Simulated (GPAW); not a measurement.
A run of GPAW 26.7.0 is set up as follows.

Contents of run.py:

```python
from ase.filters import FrechetCellFilter
from ase.io import read, write
from ase.optimize import BFGS
from ase.units import GPa
from gpaw import GPAW, PW

atoms = read('WAu.xyz')

calc = GPAW(mode=PW(600),
            xc='PBE',
            kpts={'size': (8, 8, 8), 'gamma': True},
            occupations={'name': 'fermi-dirac', 'width': 0.05},
            nbands=25,
            convergence={'density': 1e-05, 'forces': 0.0001},
            maxiter=150,
            txt='gpaw.txt')
atoms.calc = calc
opt = BFGS(FrechetCellFilter(atoms, scalar_pressure=30 * GPa), trajectory='relax.traj', logfile='-')
done = opt.run(fmax=0.02, steps=60)
calc.write('gs.gpw')
write('result.traj', atoms)
print('Converged:', done)
print('Cell:', atoms.cell.cellpar().round(4))
print('Volume:', round(atoms.get_volume(), 4))
print(atoms.get_scaled_positions().round(5))
```

The input WAu.xyz:

```xyz
2
Lattice="0.0000000000 2.7479792600 2.7479792600 2.7479792600 0.0000000000 2.7479792600 2.7479792600 2.7479792600 0.0000000000" Properties=species:S:1:pos:R:3 pbc="T T T"
W      0.0000000000      0.0000000000      0.0000000000
Au     4.1219688900      4.1219688900      4.1219688900
```

Potentials or basis: GPAW PAW data sets (gpaw-data 1.2.1), pw.

Command:

```console
$ OMP_NUM_THREADS=1 python run.py
```

Q: Estimate the relaxed cell.

A: a = 3.907 Å, b = 3.907 Å, c = 3.907 Å, α = 60.00°, β = 60.00°, γ = 60.00°.

Q: Estimate the band gap on the k mesh.

A: None (metal or under the smearing width).

Q: Estimate the space group after relaxing (to 0.05 Å).

A: F-43m (No. 216).

Q: What does it give for the relaxed volume?

A: 21.09 Å³/atom.

Final structure:
```xyz
2
Lattice="0.0000 2.7629 2.7629 2.7629 0.0000 2.7629 2.7629 2.7629 0.0000" Properties=species:S:1:pos:R:3 pbc="T T T"
W     0.0000    0.0000    0.0000
Au    4.1444    4.1444    4.1444
```

Caveat: with this Au data set, volumes or pressures lay over 1.5 % or 2 GPa off other programs in two to four cells of ten; the real-space grid changes only in steps as the cell moves. Spin-orbit coupling is left out, which matters for the levels of Au, W.

Time and hardware: the PBE cell relaxation behind this (2 atoms in its input) took 74 s (wall time) on one thread of Arm Neoverse V1. The host was shared with other jobs.
